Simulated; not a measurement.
# In2Ga3P5: a closer look at a trial structure

This session takes a relaxed cell of In2Ga3P5 and sets out to see whether it has a gap, which orbitals make up the states near it and how charge is shared.

Program: an electronic-structure code. Level of theory: DFT PBE, scalar-relativistic, plane waves, PAW. These are calculated values, not measurements.

1 further run of the same task is left out (set aside as unsound or not needed). Runs told in other sessions of the task aren't counted.

### 1 The system as given

The structure is trigonal, space group R-3m (No. 166). The conventional cell has a = 3.780 Å, b = 3.780 Å, c = 45.547 Å, α = 90.00°, β = 90.00°, γ = 120.00°. Around In (site symmetry 3m) lie 6 P at 2.73 to 2.77 Å. Around Ga (site symmetry -3m) lie 6 P at 2.61 Å. Ga (site symmetry 3m) is surrounded by 6 P at 2.57 to 2.63 Å. P (site symmetry 3m) is surrounded by 6 Ga at 2.61 to 2.63 Å. P (site symmetry 3m) has 3 Ga at 2.57 Å and 3 In at 2.77 Å in its first shell of neighbours. P (site symmetry -3m) is surrounded by 6 In at 2.73 Å.

Structure file:

```cif
data_structure
_symmetry_space_group_name_H-M 'P 1'
_symmetry_Int_Tables_number 1
_cell_length_a 15.3382
_cell_length_b 15.3382
_cell_length_c 15.3382
_cell_angle_alpha 14.155
_cell_angle_beta 14.155
_cell_angle_gamma 14.155
_cell_volume 187.83
loop_
_atom_site_label
_atom_site_type_symbol
_atom_site_fract_x
_atom_site_fract_y
_atom_site_fract_z
_atom_site_occupancy
In1 In 0.20255 0.20255 0.20255 1
In2 In 0.79745 0.79745 0.79745 1
Ga1 Ga 0.00000 0.00000 0.00000 1
Ga2 Ga 0.60315 0.60315 0.60315 1
Ga3 Ga 0.39685 0.39685 0.39685 1
P1 P 0.30206 0.30206 0.30206 1
P2 P 0.90654 0.90654 0.90654 1
P3 P 0.50000 0.50000 0.50000 1
P4 P 0.09346 0.09346 0.09346 1
P5 P 0.69794 0.69794 0.69794 1
```

The cell was relaxed beforehand at this level, from a generated guess; it is a trial structure. At a tolerance of 0.05 Å it has space group R-3m (No. 166); it has 18.78 Å³/atom, an uncorrected energy of +0.00 eV/atom over the elements.

### 2 Bands, states and charges

input.yaml reads:

```yaml
crystal:
  lattice:
    - [1.889794898, 1.091073593, 15.1822199502]
    - [-1.889794898, 1.091073593, 15.1822199502]
    - [0.0, -2.1821471861, 15.1822199502]
  atoms:
    - { symbol: In, position: [0.2025534585, 0.2025534585, 0.2025534585] }
    - { symbol: In, position: [0.7974465415, 0.7974465415, 0.7974465415] }
    - { symbol: Ga, position: [0.0, 0.0, 0.0] }
    - { symbol: Ga, position: [0.6031473345, 0.6031473345, 0.6031473345] }
    - { symbol: Ga, position: [0.3968526655, 0.3968526655, 0.3968526655] }
    - { symbol: P, position: [0.302056209, 0.302056209, 0.302056209] }
    - { symbol: P, position: [0.906538994, 0.906538994, 0.906538994] }
    - { symbol: P, position: [0.5, 0.5, 0.5] }
    - { symbol: P, position: [0.093461006, 0.093461006, 0.093461006] }
    - { symbol: P, position: [0.697943791, 0.697943791, 0.697943791] }
basis:
  ecutwfc: 420
kpoints:
  mp_grid: { grid: [12, 12, 12] }
  band_path:
    path:
      - [[0.0, 0.0, 0.0], [0.5, 0.5, 0.5], [0.82989026, 0.17010974, 0.5]]
      - [[0.5, -0.17010974, 0.17010974], [0.5, 0.0, 0.0], [0.0, 0.0, 0.0], [0.33505487, -0.33505487, 0.0]]
      - [[0.66494513, 0.0, 0.33505487], [0.5, 0.0, 0.5], [0.0, 0.0, 0.0]]
    npoints: 14
hamiltonian:
  xc: pbe
scf:
  occupations: { method: gaussian, width: 0.1 }
  n_extra_bands: 25
output:
  forces: true
  stress: true
  eigenvalues: true
  populations: true
  dos: { projected: true, de: 0.02, nscf_kmesh: { grid: [15, 15, 15] } }
  bader: true
  write_density: true
  write_potential: true
  elf: true
  volumetric_format: npy
```

Started as:

```
> dft run input.yaml --threads 4 --pin off --max-ram 8192MiB --backend cpu --events-out ev --progress --plain --runs-dir out
```

Log:

```text
Warning: RAYON_NUM_THREADS=4 ignored (pool sized by the plan → 4); use --threads N
basis.fft_grid_basis auto: the FFT boxes are laid along the combinations [[1, -1, 0], [0, 1, 0], [0, -1, 1]] of the cell's own vectors, 3.780, 15.338 and 3.780 Å long. The dense box has 27×108×27 points. Along the cell's own vectors, as sized, it would have 108×108×108, 16.00 times as many. Of the 12 symmetry operations that the crystal satisfies within crystal.symmetry.tolerance (time reversal apart; of a slab, those that keep its plane) the dense box along the cell's own vectors carries 12, and the one as laid loses 8 of those. basis.fft_grid_basis: typed keeps the cell's own vectors: state it where this run's energies or levels are differenced outside the engine with another run's, or held beside a run that keeps those vectors. Those combinations have planes normal to reciprocal vector 3, as the cell's own vectors have. Each planar average written beside output.write_density, output.write_potential has a row for each plane of the box: 27. The volumetric files lie along those combinations, not along the cell's own vectors: a cube or XSF file states them, and fields.json those of NumPy files.
scf.n_extra_bands = 25 over 45 filled bands (N_el = 90.0): the run solves 70 bands
Engine: dft, x86_64-unknown-linux-gnu
Pseudopotentials: kind: paw
Pseudopotential: In, paw, valence charge 13, recommended cutoff 420 eV (normal), In.paw
Pseudopotential: Ga, paw, valence charge 13, recommended cutoff 420 eV (normal), Ga.paw
Pseudopotential: P, paw, valence charge 5, recommended cutoff 420 eV (normal), P.paw
Functional definition: PBE
  parameter kappa = 0.804
  parameter beta = 0.06672455060314922
  exchange = pbe_x(kappa = kappa, mu = beta*pi^2/3)
  correlation = pbe_c(beta = beta)
Crystal: 10 atoms, lattice volume = 187.826 Å³
Basis set: ecut = 420 eV, 3657 PW (Γ), FFT grids on a1−a2, a2, −a2+a3, exchange–correlation on 54×216×54 points (8 copies of the dense FFT grid, shifted against one another)
Bands: 70, of which v1, the nominal top of the filled ones, is band 45 counted from 1 (44 counted from 0)
Symmetry: 12 space group operations
Space group: R-3m (ITA 166), of the structure as read, at distance tolerance 5.7e-5 Å
k-points: 189 of 1728
Non-local potential: In, projectors of the file, l = 0: 2, l = 1: 2, l = 2: 2, l = 3: 2
Non-local potential: Ga, projectors of the file, l = 0: 2, l = 1: 2, l = 2: 3, l = 3: 1
Non-local potential: P, projectors of the file, l = 0: 2, l = 1: 2, l = 2: 2
PAW form: soft (Blöchl's): semilocal exchange-correlation on the pseudo side does not see the compensation charge
PAW one-centre angular grid: In, 590 points (default); XC on 64 Gauss nodes
PAW one-centre angular grid: Ga, 590 points (default); XC on 64 Gauss nodes
PAW one-centre angular grid: P, 110 points (default); XC on 64 Gauss nodes
Initial density: superposition of atomic densities (neutral atoms: chi_scale 0, normalization atom), corrected by the library's trained network
Initial wavefunctions: pseudopotential atomic-orbital guess
Functional: x = pbe(κ = 0.804, μ = 0.2195149727645171), c = pbe(β = 0.06672455060314922)
SCF iter   1: F=—  HF=-26323.110235 eV  |F-HF|=—  |Δ(HF+E_count)|=         —  Δρ=2.73e-3  dr2=4.05e-2  ethr=1.77e-3  ⟨swp⟩=7.1  Hψ=62084  notcnv=0  defer=2069
preconditioner: auto → Kerker (q_TF=auto, 2.413 Å⁻¹)  [metal: Δε(μ)=0.002 eV  Ē_g=16.081 eV  σ=0.100 eV  W_gap=0.01  n_scr=52 (ndim 8)  ℏωp=25.7 eV  f_vac=0.000  D(μ)=5.40/eV (n_scr^D=46)]
SCF iter   2: F=—  HF=-26323.100317 eV  |F-HF|=—  |Δ(HF+E_count)|=   9.92e-3  Δρ=1.95e-3  dr2=1.62e-2  ethr=4.50e-5  ⟨swp⟩=2.0  Hψ=20320  notcnv=0  defer=2221
SCF iter   3: F=—  HF=-26323.099126 eV  |F-HF|=—  |Δ(HF+E_count)|=   1.19e-3  Δρ=1.01e-3  dr2=3.35e-3  ethr=1.80e-5  ⟨swp⟩=2.3  Hψ=18143  notcnv=0  defer=2221
SCF iter   4: F=—  HF=-26323.098053 eV  |F-HF|=—  |Δ(HF+E_count)|=   1.07e-3  Δρ=4.80e-4  dr2=8.85e-4  ethr=3.72e-6  ⟨swp⟩=2.2  Hψ=17787  notcnv=0  defer=2221
SCF iter   5: F=—  HF=-26323.098000 eV  |F-HF|=—  |Δ(HF+E_count)|=   5.37e-5  Δρ=3.36e-4  dr2=3.92e-4  ethr=9.83e-7  ⟨swp⟩=1.1  Hψ=9931  notcnv=0  defer=2221
SCF iter   6: F=—  HF=-26323.097985 eV  |F-HF|=—  |Δ(HF+E_count)|=   1.47e-5  Δρ=1.53e-4  dr2=3.77e-5  ethr=4.36e-7  ⟨swp⟩=2.0  Hψ=17550  notcnv=0  defer=2221
SCF iter   7: F=—  HF=-26323.098036 eV  |F-HF|=—  |Δ(HF+E_count)|=   5.12e-5  Δρ=5.31e-5  dr2=5.47e-6  ethr=4.18e-8  ⟨swp⟩=2.0  Hψ=17654  notcnv=0  defer=2221
SCF iter   8: F=—  HF=-26323.098035 eV  |F-HF|=—  |Δ(HF+E_count)|=   1.58e-6  Δρ=7.80e-6  dr2=1.43e-7  ethr=6.08e-9  ⟨swp⟩=2.2  Hψ=17619  notcnv=0  defer=2221
SCF iter   9: F=-26323.098034 eV  HF=-26323.098035 eV  |F-HF|=5.39e-8  |Δ(HF+E_count)|=   4.21e-8  Δρ=4.17e-6  dr2=2.07e-8  ethr=1.11e-10  ⟨swp⟩=19.3  Hψ=114693  notcnv=0
SCF 1 converged in 9 iterations: F = -26323.098034 eV  dr2 = 2.07e-8
NSCF: frozen V_eff on 101 k-points
NSCF: frozen V_eff on 344 k-points
SCF converged after 9 iterations
Free energy (F): -26323.098034 eV
Harris-Foulkes:  -26323.098035 eV  (|F-HF|=5.39e-8)
Internal energy: -26323.070871 eV  (E = F + TS)
E sigma→0 (E₀):  -26323.084453 eV
Entropy (-TS):   -0.027163 eV (-2.716 meV/atom)
Fermi energy:    9.283099 eV
--- Per-component energies (eV) ---
  E_band       = -86.747535
  E_kinetic    = 1177.961897
  E_local      = -8514.115067  (includes V_loc(G=0)·N_el)
  E_nonlocal   = 2179.956784
  E_hartree    = 3812.491014
  E_xc         = -942.560175
  E_vxc        = -673.195591  (∫ρ·V_xc dr)
  E_paw        = -17125.569058  (= ΣΔE_a)
  E_vpaw       = -1882.337930  (= ΣTr[D̂ρ^β])
  E_aug_tail   = -0.000288  (compensation charges beyond the density's cutoff)
  E_ewald      = -6911.235979
  E_smearing   = -0.027163  (= −TS)
  E_closure    = -0.000000  (closes the sum)
  Σ components = -26323.098034   (vs F -26323.098034, Δ=0.00e0)
--- Forces (eV/Å), atoms counted from 1 ---
  atom   1  In     0.00000000    -0.00000000     0.00012767
  atom   2  In     0.00000000     0.00000000    -0.00012767
  atom   3  Ga     0.00000000     0.00000000    -0.00000000
  atom   4  Ga     0.00000000    -0.00000000     0.00061304
  atom   5  Ga    -0.00000000     0.00000000    -0.00061304
  atom   6  P      0.00000000    -0.00000000     0.00006113
  atom   7  P      0.00000000     0.00000000    -0.00074580
  atom   8  P      0.00000000     0.00000000    -0.00000000
  atom   9  P      0.00000000    -0.00000000     0.00074580
  atom  10  P      0.00000000     0.00000000    -0.00006113
  max |Σ_I F_I| component: 2.02e-18 eV/Å
--- Stress (GPa, compression-positive) ---
       -0.004572       0.000000      -0.000000
        0.000000      -0.004572       0.000000
       -0.000000       0.000000      -0.004970
  P = ⅓ Tr σ = -0.0047 GPa (-0.047 kbar)
--- Band table (eV; the first three rows and the last of 189) ---
  k-point 0: bands = ["-5.3527", "-5.3527", "-5.3453", "-5.3453", "-5.3202", "-5.3202", "-5.3191", "-5.3161", "-5.2954", "-5.2944", "-5.2944", "-5.2866", "-5.2866", "-5.2549", "-5.2549", "-5.1106", "-5.1106", "-5.0794", "-5.0794", "-5.0487", "-5.0474", "-5.0111", "-5.0111", "-4.9723", "-4.9723", "-3.4927", "-2.9429", "-2.7319", "-1.5427", "-1.1555", "2.7454", "2.7914", "5.9849", "6.1397", "8.9804", "8.9804", "8.9863", "8.9863", "9.0443", "9.0443", "9.1450", "9.1450", "9.3169", "9.3971", "9.3971", "10.1574", "11.8705", "11.9863", "11.9876", "12.1944", "12.3199", "12.3199", "12.9258", "12.9258", "13.8884", "14.6471", "14.7387", "14.7974", "14.7974", "14.8405", "14.8405", "15.1816", "16.1788", "16.1788", "16.9601", "17.4419", "17.4419", "17.6855", "17.6855", "17.7333"]
  k-point 1: bands = ["-5.3606", "-5.3520", "-5.3508", "-5.3442", "-5.3239", "-5.3199", "-5.3166", "-5.3144", "-5.2962", "-5.2947", "-5.2923", "-5.2856", "-5.2855", "-5.2569", "-5.2541", "-5.1254", "-5.1043", "-5.0872", "-5.0736", "-5.0450", "-5.0434", "-5.0138", "-5.0106", "-4.9802", "-4.9712", "-3.4072", "-2.8576", "-2.6390", "-1.4543", "-1.0698", "2.7741", "2.9165", "5.9234", "6.0994", "8.0850", "8.1185", "8.3715", "8.4248", "8.7319", "8.8467", "8.9411", "8.9954", "9.3761", "9.3845", "9.4325", "11.0077", "11.3801", "12.1541", "12.3653", "12.4488", "12.4866", "12.6663", "12.8237", "13.3741", "13.5832", "14.3181", "14.3420", "14.8322", "15.1634", "15.2456", "15.5026", "15.7018", "15.8952", "16.2255", "16.3820", "16.6676", "16.9916", "17.1448", "17.6472", "17.9448"]
  k-point 2: bands = ["-5.3843", "-5.3701", "-5.3469", "-5.3420", "-5.3337", "-5.3180", "-5.3115", "-5.3106", "-5.2984", "-5.2957", "-5.2861", "-5.2823", "-5.2801", "-5.2610", "-5.2515", "-5.1687", "-5.1102", "-5.0898", "-5.0603", "-5.0471", "-5.0300", "-5.0111", "-5.0048", "-4.9928", "-4.9673", "-3.1509", "-2.6105", "-2.3608", "-1.2078", "-0.8216", "2.9478", "3.1714", "5.4999", "5.8434", "6.7518", "6.9386", "7.5902", "7.8278", "7.8351", "8.1802", "8.3339", "8.7656", "9.1105", "9.2928", "9.6017", "10.2724", "11.1051", "11.5745", "12.0752", "12.9114", "12.9796", "13.7245", "13.7399", "13.7824", "14.0038", "14.3387", "14.4083", "14.5852", "14.8479", "15.3625", "15.4609", "16.0451", "16.3888", "16.3946", "16.5232", "16.6658", "16.9933", "17.3309", "17.7644", "17.9097"]
  k-point 188: bands = ["-5.3527", "-5.3527", "-5.3453", "-5.3453", "-5.3202", "-5.3202", "-5.3191", "-5.3161", "-5.2954", "-5.2943", "-5.2943", "-5.2867", "-5.2867", "-5.2548", "-5.2548", "-5.1106", "-5.1106", "-5.0794", "-5.0794", "-5.0486", "-5.0475", "-5.0111", "-5.0111", "-4.9723", "-4.9723", "-3.4475", "-3.1627", "-2.2291", "-2.1268", "-0.8346", "2.0456", "4.2691", "4.2926", "7.6968", "8.1299", "8.9817", "8.9817", "8.9830", "8.9830", "9.0877", "9.0877", "9.0911", "9.0911", "9.4119", "9.4119", "11.0882", "11.4021", "11.8708", "12.0982", "12.1809", "12.2049", "12.2049", "13.3947", "13.3947", "13.7755", "13.7755", "13.9820", "14.3499", "14.8174", "15.5641", "16.0592", "16.0592", "16.1108", "16.1108", "16.4404", "16.9217", "16.9217", "17.0761", "17.0761", "17.7853"]
--- Löwdin populations: 10 sites ---
  site symbol       q [e]
     0     In     12.7157
     1     In     12.7157
     2     Ga     12.9779
     3     Ga     12.9795
     4     Ga     12.9795
     5      P      4.9736
     6      P      5.0927
     7      P      5.2301
     8      P      5.0927
     9      P      4.9736
  spilling = 0.002990 (of n_electrons = 90.000000)
--- Bader charges: 10 sites ---
  site symbol  charge [e]  shift [e]
     0     In      0.8706     0.0005
     1     In      0.8706     0.0005
     2     Ga      0.7484     0.0006
     3     Ga      0.7635     0.0006
     4     Ga      0.7635     0.0006
     5      P     -0.7372     0.0006
     6      P     -0.8233     0.0005
     7      P     -0.8956     0.0007
     8      P     -0.8233     0.0005
     9      P     -0.7372     0.0006
  estimated error of the sums over rays = 4.8e-4 e
```

Wall time 3.9 min (4 threads of Intel Xeon at 2.50GHz (Skylake/Cascade Lake), shared host); peak memory 2.9 GiB.

Per atom:

```
atom  Löwdin electrons  Bader charge (e)  Bader volume (Å³)
 In1             12.72             +0.87               18.0
 In2             12.72             +0.87               18.0
 Ga3             12.98             +0.75               13.9
 Ga4             12.98             +0.76               13.8
 Ga5             12.98             +0.76               13.8
  P6              4.97             -0.74               21.5
  P7              5.09             -0.82               22.1
  P8              5.23             -0.90               22.9
  P9              5.09             -0.82               22.1
 P10              4.97             -0.74               21.5
```

The Löwdin counts miss 0.27 of the 90 electrons, which the atomic orbitals do not span, so they are no charges.

bands.tsv at the labelled points (eV, zero at the Fermi level; the bands nearest the Fermi level):

```tsv
point	band 42	band 43	band 44	band 45	band 46	band 47	band 48	band 49
Γ	-0.14	0.03	0.11	0.11	0.87	2.59	2.70	2.71
T	-0.19	-0.19	0.13	0.13	1.80	2.12	2.59	2.81
H2	-2.29	-1.99	-1.41	-1.36	0.79	0.81	1.75	1.89
H0	-2.29	-1.99	-1.41	-1.36	0.79	0.81	1.75	1.89
L	-1.61	-1.27	-1.24	-1.22	0.15	0.18	0.80	0.98
Γ	-0.14	0.03	0.11	0.11	0.87	2.59	2.70	2.71
S0	-2.60	-1.75	-1.66	-1.26	0.66	1.16	1.37	2.22
S2	-2.60	-1.75	-1.66	-1.26	0.66	1.16	1.37	2.22
F	-1.84	-0.88	-0.59	-0.53	-0.33	-0.23	-0.20	2.09
Γ	-0.14	0.03	0.11	0.11	0.87	2.59	2.70	2.71
```

Counts of states by energy window (eV from the Fermi level), total and by projection:

| from | to | total | In 5s | In 5p | Ga 4s | Ga 4p | P 3s | P 3p |
| --- | --- | --- | --- | --- | --- | --- | --- | --- |
| -8 | -7 | 0.43 | 0.03 | 0.00 | 0.16 | 0.01 | 0.01 | 0.22 |
| -7 | -6 | 2.85 | 0.29 | 0.07 | 0.91 | 0.11 | 0.16 | 1.29 |
| -6 | -5 | 4.08 | 0.62 | 0.19 | 0.66 | 0.32 | 0.42 | 1.84 |
| -5 | -4 | 3.00 | 0.27 | 0.21 | 0.32 | 0.37 | 0.35 | 1.45 |
| -4 | -3 | 3.91 | 0.22 | 0.37 | 0.26 | 0.63 | 0.25 | 2.13 |
| -3 | -2 | 5.17 | 0.16 | 0.49 | 0.19 | 0.86 | 0.21 | 3.19 |
| -2 | -1 | 5.40 | 0.13 | 0.47 | 0.18 | 0.74 | 0.19 | 3.60 |
| -1 | 0 | 5.13 | 0.16 | 0.30 | 0.22 | 0.53 | 0.16 | 3.66 |
| 0 | 1 | 3.04 | 0.25 | 0.20 | 0.32 | 0.35 | 0.11 | 1.70 |
| 1 | 2 | 2.83 | 0.37 | 0.33 | 0.50 | 0.48 | 0.13 | 0.88 |
| 2 | 3 | 3.34 | 0.41 | 0.44 | 0.49 | 0.56 | 0.22 | 1.01 |
| 3 | 4 | 3.85 | 0.11 | 0.93 | 0.15 | 1.22 | 0.47 | 0.46 |
| 4 | 5 | 5.97 | 0.09 | 1.31 | 0.13 | 1.46 | 0.53 | 0.78 |
| 5 | 6 | 6.08 | 0.13 | 0.96 | 0.19 | 1.27 | 0.29 | 1.08 |

A further 60 or so states lie below the table's range.

Axes a, b and c in the maps are those of this run's conventional cell (a, b, c = 3.780, 3.780, 45.547 Å).

Density in a lattice plane of the grid's cell (edges 3.78 and 45.55 Å, at 0.000 of the third edge), which holds In and Ga and P.

Ten even steps from ' ' (0.03 e/Å³) to '@' (52.34 e/Å³):
```
            
            
            
::          
            
            
            
##          
            
            
            
##          
            
            
            
::          
            
            
            
@@          
```
Columns run along the first of these edges and rows up along the second, over one cell in 6 and 20 even steps from the bottom left corner. Atoms in the plane (fractional): In at (1.00, 0.20), In at (1.00, 0.80), Ga at (0.00, 0.00), Ga at (1.00, 0.60), Ga at (1.00, 0.40), P at (1.00, 0.30), P at (1.00, 0.91), P at (1.00, 0.50), P at (1.00, 0.09), P at (1.00, 0.70).

ELF in the same plane.

Ten even steps from ' ' (0.00) to '@' (0.77):
```
  ..==**==..
  @@##..##@@
  ..++**++..
  ::::..::::
  ..##@@##..
  @@##..##@@
  ..++%%**..
::::--::--::
  ..------..
  %%##..##%%
  ..------..
::::--::--::
  ..**%%++..
  @@##..##@@
  ..##@@##..
  ::::..::::
  ..++**++..
  @@##..##@@
  ..==**==..
++::--..--::
```
Columns run along the first of these edges and rows up along the second, over one cell in 6 and 20 even steps from the bottom left corner. Atoms in the plane (fractional): In at (1.00, 0.20), In at (1.00, 0.80), Ga at (0.00, 0.00), Ga at (1.00, 0.60), Ga at (1.00, 0.40), P at (1.00, 0.30), P at (1.00, 0.91), P at (1.00, 0.50), P at (1.00, 0.09), P at (1.00, 0.70).

Both are smooth fields of the valence electrons: close to the nuclei they are not physical.

Maxima of ELF outside the ion cores: 0.87 on the P–Ga line, 0.9 Å from P; 0.86 in the shell around P, 0.8 Å from P; 0.84 on the P–In line, 0.9 Å from P.

(Continued in part 2 of 2.)
